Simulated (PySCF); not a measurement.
# Solver options tried on AlSn (quartet), part 2 of 2

PySCF 2.14.0; each run moves one setting of the base script, with the edits that it forces. Earlier steps stand in the parts before.

**7. Level shift 0.1 hartree**

Variant 5 changes level shift: none → 0.1 hartree.

Input file input.py:

```python
from pyscf import gto, dft

mol = gto.M(
    atom='Al 0 0 0; Sn 0 0 2.545',
    basis='def2-svp',
    ecp={'Sn': 'def2-svp'},
    charge=0,
    spin=3,
    verbose=4,
)
mf = dft.UKS(mol, xc='m06l')
mf.level_shift = 0.1
mf.kernel()
mf.mulliken_pop()
mf.dip_moment()
print('orbital energies (hartree):', [e[max(0, n-3):n+3].round(4) for e, n in zip(mf.mo_energy, mol.nelec)])
```

Started as:

```bash
OMP_NUM_THREADS=1 python input.py
```

Standard output:

```text
[... 24 set-up lines left out, the same as in an earlier log ...]
level_shift factor = 0.1
[... 27 set-up lines left out, the same as in an earlier log ...]
init E= -434.374617214449
[... the frontier-level lines of each cycle are left out ...]

cycle= 1 E= -455.431040471769  delta_E= -21.1  |g|= 1.39  |ddm|= 5.08

cycle= 2 E= -448.308812544916  delta_E= 7.12  |g|= 3.32  |ddm|= 6.45
cycle= 3 E= -456.493330433762  delta_E= -8.18  |g|= 0.45  |ddm|= 4.36
cycle= 4 E= -456.701854205969  delta_E= -0.209  |g|= 0.177  |ddm|= 1.33
cycle= 5 E= -456.741624274415  delta_E= -0.0398  |g|= 0.0297  |ddm|= 0.455
cycle= 6 E= -456.742868875541  delta_E= -0.00124  |g|= 0.0127  |ddm|= 0.132
cycle= 7 E= -456.74316089157  delta_E= -0.000292  |g|= 0.00432  |ddm|= 0.0412
cycle= 8 E= -456.743223506001  delta_E= -6.26e-05  |g|= 0.0021  |ddm|= 0.0187
cycle= 9 E= -456.743240729434  delta_E= -1.72e-05  |g|= 0.000859  |ddm|= 0.0135
cycle= 10 E= -456.743244805965  delta_E= -4.08e-06  |g|= 0.000386  |ddm|= 0.00587
cycle= 11 E= -456.743245932462  delta_E= -1.13e-06  |g|= 0.000254  |ddm|= 0.00307
cycle= 12 E= -456.74324624156  delta_E= -3.09e-07  |g|= 0.000114  |ddm|= 0.00122
cycle= 13 E= -456.743246316487  delta_E= -7.49e-08  |g|= 6.87e-05  |ddm|= 0.000688
cycle= 14 E= -456.743246335166  delta_E= -1.87e-08  |g|= 3.68e-05  |ddm|= 0.00031
cycle= 15 E= -456.743246339671  delta_E= -4.5e-09  |g|= 1.79e-05  |ddm|= 0.000145
cycle= 16 E= -456.743246340743  delta_E= -1.07e-09  |g|= 8.36e-06  |ddm|= 6.77e-05
cycle= 17 E= -456.743246340972  delta_E= -2.29e-10  |g|= 4.22e-06  |ddm|= 3.21e-05
Extra cycle  E= -456.743246340881  delta_E= 9.06e-11  |g|= 1.09e-05  |ddm|= 4e-05
converged SCF energy = -456.743246340881  <S^2> = 3.7517545  2S+1 = 4.0008772
 ** Mulliken pop       alpha | beta **
pop of  0 Al 1s        0.99983 | 0.99981
pop of  0 Al 2s        0.99618 | 0.99550
pop of  0 Al 3s        0.69387 | 0.62542
pop of  0 Al 4s        0.23675 | 0.21564
pop of  0 Al 2px       0.98646 | 0.98412
pop of  0 Al 2py       0.98646 | 0.98412
pop of  0 Al 2pz       0.98871 | 0.98444
pop of  0 Al 3px       0.12545 | 0.01683
pop of  0 Al 3py       0.12545 | 0.01683
pop of  0 Al 3pz       0.23790 | 0.04258
pop of  0 Al 4px       0.20769 | -0.00093
pop of  0 Al 4py       0.20769 | -0.00093
pop of  0 Al 4pz       0.24529 | 0.01899
pop of  0 Al 3dxy      0.00000 | 0.00000
pop of  0 Al 3dyz      0.00929 | 0.00014
pop of  0 Al 3dz^2     0.00773 | 0.00477
pop of  0 Al 3dxz      0.00929 | 0.00014
pop of  0 Al 3dx2-y2    0.00000 | 0.00000
pop of  1 Sn 4s        0.80115 | 0.80141
pop of  1 Sn 5s        0.21564 | 0.21486
pop of  1 Sn 6s        0.65987 | 0.62891
pop of  1 Sn 7s        0.29580 | 0.30110
pop of  1 Sn 4px       0.53877 | 0.55143
pop of  1 Sn 4py       0.53877 | 0.55143
pop of  1 Sn 4pz       0.53635 | 0.54815
pop of  1 Sn 5px       0.46384 | 0.44815
pop of  1 Sn 5py       0.46384 | 0.44815
pop of  1 Sn 5pz       0.46719 | 0.45247
pop of  1 Sn 6px       0.31917 | 0.00025
pop of  1 Sn 6py       0.31917 | 0.00025
pop of  1 Sn 6pz       0.37429 | 0.08984
pop of  1 Sn 7px       0.33961 | 0.00022
pop of  1 Sn 7py       0.33961 | 0.00022
pop of  1 Sn 7pz       0.23461 | 0.07222
pop of  1 Sn 4dxy      0.97032 | 0.97459
pop of  1 Sn 4dyz      0.96973 | 0.97383
pop of  1 Sn 4dz^2     0.96911 | 0.97326
pop of  1 Sn 4dxz      0.96973 | 0.97383
pop of  1 Sn 4dx2-y2    0.97032 | 0.97459
pop of  1 Sn 5dxy      0.02968 | 0.02540
pop of  1 Sn 5dyz      0.03997 | 0.02597
pop of  1 Sn 5dz^2     0.03972 | 0.03065
pop of  1 Sn 5dxz      0.03997 | 0.02597
pop of  1 Sn 5dx2-y2    0.02968 | 0.02540
In total            19.00000 | 16.00000
 ** Mulliken atomic charges   ( Nelec_alpha | Nelec_beta ) **
charge of  0Al =      0.04851  (     7.06405      5.88744 )
charge of  1Sn =     -0.04851  (    11.93595     10.11256 )
Dipole moment(X, Y, Z, Debye):  0.00000, -0.00000,  0.05668
orbital energies (hartree): [array([-0.1728, -0.1728, -0.168 , -0.0762, -0.0762,  0.0247]), array([-0.9606, -0.3915, -0.2517, -0.1364, -0.1364, -0.1225])]
```

Wall time 7.2 s (1 thread of Arm Neoverse V1, shared host).

Result: E(SCF) = -456.743246 Eh (no change), 17 cycles, ⟨S²⟩ = 3.752, μ = 0.06 D.

**8. Smearing width 0.05 hartree**

Variant 6 changes smearing width: none → 0.05 hartree.

Input file input.py:

```python
from pyscf import gto, dft, scf

mol = gto.M(
    atom='Al 0 0 0; Sn 0 0 2.545',
    basis='def2-svp',
    ecp={'Sn': 'def2-svp'},
    charge=0,
    spin=3,
    verbose=4,
)
mf = dft.UKS(mol, xc='m06l')
mf = scf.addons.smearing_(mf, sigma=0.05, method='fermi')
mf.kernel()
mf.mulliken_pop()
mf.dip_moment()
print('orbital energies (hartree):', [e[max(0, n-3):n+3].round(4) for e, n in zip(mf.mo_energy, mol.nelec)])
```

Started as:

```bash
OMP_NUM_THREADS=1 python input.py
```

Standard output:

```text
[... 20 set-up lines left out, the same as in an earlier log ...]
******** <class 'pyscf.scf.smearing.SmearingUKS'> ********
method = SmearingUKS
[... 30 set-up lines left out, the same as in an earlier log ...]
init E= -434.374617214449
    sigma = 0.05  Optimized mu = -0.70732877997  entropy = 3.02938016808
    Total E(T) = -454.593217972073  Free energy = -454.744686980477  E0 = -454.668952476275
cycle= 1 E= -454.593217972073  delta_E= -20.2  |g|= 2.51  |ddm|=  5.2
    sigma = 0.05  Optimized mu = 0.0735524810282  entropy = 14.0952787337
    Total E(T) = -415.986627793667  Free energy = -416.69139173035  E0 = -416.339009762009
cycle= 2 E= -415.986627793667  delta_E= 38.6  |g|=   13  |ddm|= 17.5
    sigma = 0.05  Optimized mu = -0.106327627309  entropy = 6.83016410503
    Total E(T) = -456.591172026817  Free energy = -456.932680232069  E0 = -456.761926129443
cycle= 3 E= -456.591172026817  delta_E= -40.6  |g|= 0.269  |ddm|= 16.6
    sigma = 0.05  Optimized mu = -0.187046566227  entropy = 6.1464766993
    Total E(T) = -456.501271137182  Free energy = -456.808594972147  E0 = -456.654933054664
cycle= 4 E= -456.501271137182  delta_E= 0.0899  |g|= 0.692  |ddm|= 0.575
    sigma = 0.05  Optimized mu = -0.18461044365  entropy = 6.50940683709
    Total E(T) = -456.624087201377  Free energy = -456.949557543231  E0 = -456.786822372304
cycle= 5 E= -456.624087201377  delta_E= -0.123  |g|= 0.163  |ddm|= 0.62
    sigma = 0.05  Optimized mu = -0.17144707756  entropy = 6.50667820907
    Total E(T) = -456.628543422833  Free energy = -456.953877333286  E0 = -456.791210378059
cycle= 6 E= -456.628543422833  delta_E= -0.00446  |g|= 0.109  |ddm|= 0.208
    sigma = 0.05  Optimized mu = -0.171508962196  entropy = 6.54243276507
    Total E(T) = -456.629727956323  Free energy = -456.956849594577  E0 = -456.79328877545
cycle= 7 E= -456.629727956323  delta_E= -0.00118  |g|= 0.00873  |ddm|= 0.077
    sigma = 0.05  Optimized mu = -0.172567212554  entropy = 6.53641264749
    Total E(T) = -456.630044893829  Free energy = -456.956865526203  E0 = -456.793455210016
cycle= 8 E= -456.630044893829  delta_E= -0.000317  |g|= 0.00556  |ddm|= 0.0109
    sigma = 0.05  Optimized mu = -0.172438838569  entropy = 6.53834376348
    Total E(T) = -456.629957391964  Free energy = -456.956874580138  E0 = -456.793415986051
cycle= 9 E= -456.629957391964  delta_E= 8.75e-05  |g|= 0.000109  |ddm|= 0.00421
    sigma = 0.05  Optimized mu = -0.172428609066  entropy = 6.53844846974
    Total E(T) = -456.629952159308  Free energy = -456.956874582795  E0 = -456.793413371052
cycle= 10 E= -456.629952159308  delta_E= 5.23e-06  |g|= 4.58e-05  |ddm|= 0.000215
    sigma = 0.05  Optimized mu = -0.172435675243  entropy = 6.53841825579
    Total E(T) = -456.629953670642  Free energy = -456.956874583432  E0 = -456.793414127037
cycle= 11 E= -456.629953670642  delta_E= -1.51e-06  |g|= 6.2e-06  |ddm|= 7.3e-05
    sigma = 0.05  Optimized mu = -0.172434708249  entropy = 6.53842423049
    Total E(T) = -456.629953371921  Free energy = -456.956874583445  E0 = -456.793413977683
cycle= 12 E= -456.629953371921  delta_E= 2.99e-07  |g|= 8.86e-07  |ddm|= 1.02e-05
    sigma = 0.05  Optimized mu = -0.172434687784  entropy = 6.53842480488
    Total E(T) = -456.629953343202  Free energy = -456.956874583446  E0 = -456.793413963324
cycle= 13 E= -456.629953343202  delta_E= 2.87e-08  |g|= 2.85e-07  |ddm|= 2.21e-06
    sigma = 0.05  Optimized mu = -0.172434724327  entropy = 6.53842485273
    Total E(T) = -456.629953340809  Free energy = -456.956874583446  E0 = -456.793413962128
cycle= 14 E= -456.629953340809  delta_E= 2.39e-09  |g|= 1.04e-07  |ddm|= 6.15e-07
    sigma = 0.05  Optimized mu = -0.172434725581  entropy = 6.53842483743
    Total E(T) = -456.629953341575  Free energy = -456.956874583446  E0 = -456.79341396251
cycle= 15 E= -456.629953341575  delta_E= -7.65e-10  |g|= 3.89e-08  |ddm|= 5.15e-08
    sigma = 0.05  Optimized mu = -0.172434722964  entropy = 6.53842482162
    Total E(T) = -456.629953342365  Free energy = -456.956874583446  E0 = -456.793413962905
Extra cycle  E= -456.629953342365  delta_E= -7.9e-10  |g|= 1.03e-07  |ddm|= 1.01e-07
converged SCF energy = -456.629953342365  <S^2> = 1.4210855e-14  2S+1 = 1
 ** Mulliken pop       alpha | beta **
pop of  0 Al 1s        0.99981 | 0.99981
pop of  0 Al 2s        0.99538 | 0.99538
pop of  0 Al 3s        0.61775 | 0.61775
pop of  0 Al 4s        0.20416 | 0.20416
pop of  0 Al 2px       0.98572 | 0.98572
pop of  0 Al 2py       0.98572 | 0.98572
pop of  0 Al 2pz       0.98638 | 0.98638
pop of  0 Al 3px       0.08418 | 0.08418
pop of  0 Al 3py       0.08418 | 0.08418
pop of  0 Al 3pz       0.12749 | 0.12749
pop of  0 Al 4px       0.14550 | 0.14550
pop of  0 Al 4py       0.14550 | 0.14550
pop of  0 Al 4pz       0.11863 | 0.11863
pop of  0 Al 3dxy      0.00001 | 0.00001
pop of  0 Al 3dyz      0.00451 | 0.00451
pop of  0 Al 3dz^2     0.00780 | 0.00780
pop of  0 Al 3dxz      0.00451 | 0.00451
pop of  0 Al 3dx2-y2    0.00001 | 0.00001
pop of  1 Sn 4s        0.80133 | 0.80133
pop of  1 Sn 5s        0.21500 | 0.21500
pop of  1 Sn 6s        0.64269 | 0.64269
pop of  1 Sn 7s        0.27228 | 0.27228
pop of  1 Sn 4px       0.54494 | 0.54494
pop of  1 Sn 4py       0.54494 | 0.54494
pop of  1 Sn 4pz       0.54303 | 0.54303
pop of  1 Sn 5px       0.45623 | 0.45623
pop of  1 Sn 5py       0.45623 | 0.45623
pop of  1 Sn 5pz       0.45876 | 0.45876
pop of  1 Sn 6px       0.16008 | 0.16008
pop of  1 Sn 6py       0.16008 | 0.16008
pop of  1 Sn 6pz       0.21268 | 0.21268
pop of  1 Sn 7px       0.18620 | 0.18620
pop of  1 Sn 7py       0.18620 | 0.18620
pop of  1 Sn 7pz       0.14622 | 0.14622
pop of  1 Sn 4dxy      0.97287 | 0.97287
pop of  1 Sn 4dyz      0.97194 | 0.97194
pop of  1 Sn 4dz^2     0.97149 | 0.97149
pop of  1 Sn 4dxz      0.97194 | 0.97194
pop of  1 Sn 4dx2-y2    0.97287 | 0.97287
pop of  1 Sn 5dxy      0.02718 | 0.02718
pop of  1 Sn 5dyz      0.03266 | 0.03266
pop of  1 Sn 5dz^2     0.03503 | 0.03503
pop of  1 Sn 5dxz      0.03266 | 0.03266
pop of  1 Sn 5dx2-y2    0.02718 | 0.02718
In total            17.50000 | 17.50000
 ** Mulliken atomic charges   ( Nelec_alpha | Nelec_beta ) **
charge of  0Al =      0.00548  (     6.49726      6.49726 )
charge of  1Sn =     -0.00548  (    11.00274     11.00274 )
Dipole moment(X, Y, Z, Debye):  0.00000, -0.00000,  0.25885
orbital energies (hartree): [array([-0.1639, -0.1639, -0.1587, -0.07  , -0.07  ,  0.029 ]), array([-0.983 , -0.4329, -0.285 , -0.1639, -0.1639, -0.1587])]
```

Run time: 7.9 s. Hardware: 1 thread of Arm Neoverse V1, shared host.

This run: E(SCF) = -456.629953 Eh, 15 cycles, ⟨S²⟩ = 0.000, μ = 0.26 D.

Smearing with one chemical potential does not keep the typed spin. The energy is that at the smeared occupations, without the entropy term. Smearing with one chemical potential need not keep the typed spin, and ⟨S²⟩ has no meaning at fractional occupations. Both spins end with the same levels: the smearing has lost the typed open shell.

**9. Comparison**

What follows sums up all 2 parts.

```csv
run,E(SCF) (hartree),from base (eV),cycles,"gap, α spin (eV)",SCF dipole (D)
base,-456.743246,0,11,2.50,0.06
point-group symmetry on,-456.743246,0.0000,11,2.50,0.06
convergence threshold 1e-16 hartree,-456.743246,0.0000,17,2.50,0.06
damping 0.8,-456.743246,0.0000,15,2.50,0.06
second-order solver on,-456.743246,0.0000,5 macro,2.50,0.06
level shift 0.1 hartree,-456.743246,0.0000,17,2.50,0.06
smearing width 0.05 hartree,-456.629953,not comparable,15,n/a,0.26
```

Wall time on 1 thread of Arm Neoverse V1, shared host, start-up included: base 5.1 s; point-group symmetry on 5 s; convergence threshold 1e-16 hartree 6.8 s; damping 0.8 6.2 s; second-order solver on 23 s; level shift 0.1 hartree 7.2 s; smearing width 0.05 hartree 7.9 s.

Distance from each run's final energy (log10 hartree) by cycle:

```csv
run,cycle 1,cycle 2,cycle 3,cycle 5,cycle 8,cycle 12
base,0.2,1.1,-1.4,-1.9,-6.4,done
point-group symmetry on,0.2,1.1,-1.4,-1.9,-6.4,done
convergence threshold 1e-16 hartree,0.2,1.1,-1.4,-1.9,-6.4,< -11
damping 0.8,0.2,-0.1,-0.5,-1.2,-2.1,-6.6
second-order solver on,-0.2,-1.5,-3.5,< -11,done,done
level shift 0.1 hartree,0.1,0.9,-0.6,-2.8,-4.6,-7.0
smearing width 0.05 hartree,0.3,1.6,-1.4,-2.2,-4.0,-7.5
```

What this shows: With point-group symmetry on or convergence threshold 1e-16 hartree or damping 0.8 or second-order solver on or level shift 0.1 hartree the SCF ends at the base energy. The base needs 11 cycles and the run with level shift 0.1 hartree needs 17. The dearest run is “second-order solver on”, at 23 s against 5.1 s.
